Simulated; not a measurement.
# C2H6GeSi: vertical energies of changing the electron count in Python

What does it cost to change the electron count of C2H6GeSi? Aim: vertical energies of changing the electron count, for C2H6GeSi, run from a script.

All numbers are computed with an electronic-structure code, driven from Python. Level of theory: PBE+D4/def2-SVPD.

### 1 Starting point

Bond lengths: C1–C2 1.266 Å, C2–Si3 1.893 Å, C2–Ge4 2.090 Å, Si3–Ge4 2.096 Å, C1–H5 1.109 Å, C1–H6 1.153 Å, Si3–H7 1.494 Å, Si3–H8 1.428 Å, Ge4–H9 1.621 Å, Ge4–H10 1.483 Å. Angles (14 of 18 angles, heavy atoms first): C1–C2–Si3 146.9°, C1–C2–Ge4 149.8°, Si3–C2–Ge4 63.3°, C2–Si3–Ge4 63.0°, C2–Ge4–Si3 53.8°, C2–C1–H5 124.3°, C2–C1–H6 120.9°, C2–Si3–H7 112.7°, C2–Si3–H8 114.0°, Ge4–Si3–H7 112.6°, Ge4–Si3–H8 116.7°, C2–Ge4–H9 106.8°, C2–Ge4–H10 110.8°, Si3–Ge4–H9 115.6°.

The script holds or builds the structure itself.

### 2 The code

File ip_c2h6gesi.py:

```python
'''Removing and adding an electron on C2H6GeSi at fixed geometry.'''

import logging
import sys

import dft as az

logging.basicConfig(stream=sys.stdout, format='[%(levelname)s] %(message)s')
logger = logging.getLogger('c2h6gesi')
logger.setLevel(logging.INFO)


def energy(molecule, charge=0, unpaired=0):
    calc = (
        molecule.calculation()
        .basis(gaussian='def2-SVPD')
        .functional('PBE', dispersion='d4')
    )
    if charge:
        calc = calc.charge(charge)
    if unpaired:
        calc = calc.spin('collinear', total=unpaired)
    return calc.run(threads=1).report['free_energy_ev']

system = (
    az.Crystal.molecule()
    .atom('C', [-1.4027, 0.7128, -0.9925])
    .atom('C', [-0.4569, 0.2075, -0.3202])
    .atom('Si', [0.5795, -1.3329, 0.0485])
    .atom('Ge', [1.0969, 0.428, 1.06])
    .atom('H', [-2.0085, 0.1546, -1.7344])
    .atom('H', [-1.7059, 1.8162, -0.8517])
    .atom('H', [1.5334, -1.6641, -1.0527])
    .atom('H', [-0.1095, -2.3289, 0.8044])
    .atom('H', [0.4079, 0.6278, 2.5136])
    .atom('H', [2.1488, 1.3279, 0.5278])
)

# total-energy differences at one geometry
parent = energy(system, 0, 0)
cation = energy(system, 1, 1)
logger.info(f'E(N)   = {parent:.5f} eV')
logger.info(f'E(N-1) = {cation:.5f} eV  (1 unpaired)')
logger.info(f'vertical ionisation energy {cation - parent:.3f} eV')
anion = energy(system, -1, 1)
logger.info(f'E(N+1) = {anion:.5f} eV  (1 unpaired)')
logger.info(f'vertical electron affinity {parent - anion:.3f} eV' + ('' if anion < parent else ' (unbound in this basis)'))
logger.info(f'fundamental gap IP - EA = {cation + anion - 2 * parent:.3f} eV')
```

### 3 The calls as engine input

The package turns the script's settings into the engine's input (first run):

```yaml
crystal:
  periodic: [false, false, false]
  atoms:
    - { symbol: C, position_ang: [-1.4027, 0.7128, -0.9925] }
    - { symbol: C, position_ang: [-0.4569, 0.2075, -0.3202] }
    - { symbol: Si, position_ang: [0.5795, -1.3329, 0.0485] }
    - { symbol: Ge, position_ang: [1.0969, 0.428, 1.06] }
    - { symbol: H, position_ang: [-2.0085, 0.1546, -1.7344] }
    - { symbol: H, position_ang: [-1.7059, 1.8162, -0.8517] }
    - { symbol: H, position_ang: [1.5334, -1.6641, -1.0527] }
    - { symbol: H, position_ang: [-0.1095, -2.3289, 0.8044] }
    - { symbol: H, position_ang: [0.4079, 0.6278, 2.5136] }
    - { symbol: H, position_ang: [2.1488, 1.3279, 0.5278] }
basis:
  gaussian:
    orbitals: def2-SVPD
hamiltonian:
  xc: pbe
  dispersion: d4
```

### 4 The run

Run with:

```bash
$ python ip_c2h6gesi.py
```

The program printed:

```text
[INFO] E(N)   = -66537.88648 eV
[INFO] E(N-1) = -66529.77250 eV  (1 unpaired)
[INFO] vertical ionisation energy 8.114 eV
[INFO] E(N+1) = -66537.13790 eV  (1 unpaired)
[INFO] vertical electron affinity -0.749 eV (unbound in this basis)
[INFO] fundamental gap IP - EA = 8.863 eV
```

Run time: 23 s. Hardware: 1 thread of Intel Xeon Platinum 8559C (Emerald Rapids), shared host; peak memory 0.5 GiB.

### 5 What changed from run to run

The engine's inputs for the other runs:

Run 2, against run 1:

```diff
@@ -19,0 +20,4 @@
+magnetization:
+  spin_polarized: true
+  initial_magnetization: 1.0
+total_charge: 1.0
```

Run 3, against run 1:

```diff
@@ -19,0 +20,4 @@
+magnetization:
+  spin_polarized: true
+  initial_magnetization: 1.0
+total_charge: -1.0
```

### 6 The engine's runs

The 3 runs, in the order started:

```
run               system  unpaired or total moment  energy (eV)  <S²>  SCF cycles  CPU time (s)
  1             C2H6GeSi                   not set  -66537.8865  0.00          19             2
  2  C2H6GeSi, charge +1                         1  -66529.7725  0.75          29           4.7
  3  C2H6GeSi, charge -1                         1  -66537.1379  0.75          78            16
```

Totals carry meaning only in balanced differences at one level of theory.

### 7 Outcome

| quantity | value |
| --- | --- |
| vertical ionisation energy | 8.114 eV |
| vertical electron affinity | -0.749 eV |
| runs compared | 3 |

The ionisation energy is a difference of two total energies at the neutral geometry. The added electron isn't bound in this basis, so the negative affinity reflects the basis as much as the molecule. At this unrelaxed geometry removing an electron costs 8.11 eV and an added one is unbound in this basis (by 0.75 eV). The geometry is a force-field or estimated start, not a minimum of this method, and the basis set is short of its limit. All parts are taken at fixed geometry, without zero-point energy. At an unrelaxed start these energies can be a whole eV from those at the minimum, and a small affinity can change sign. A negative electron affinity means that the anion is unbound here; its size hangs on the basis and tends to about zero as the basis grows, and so does its part in any gap built on it.
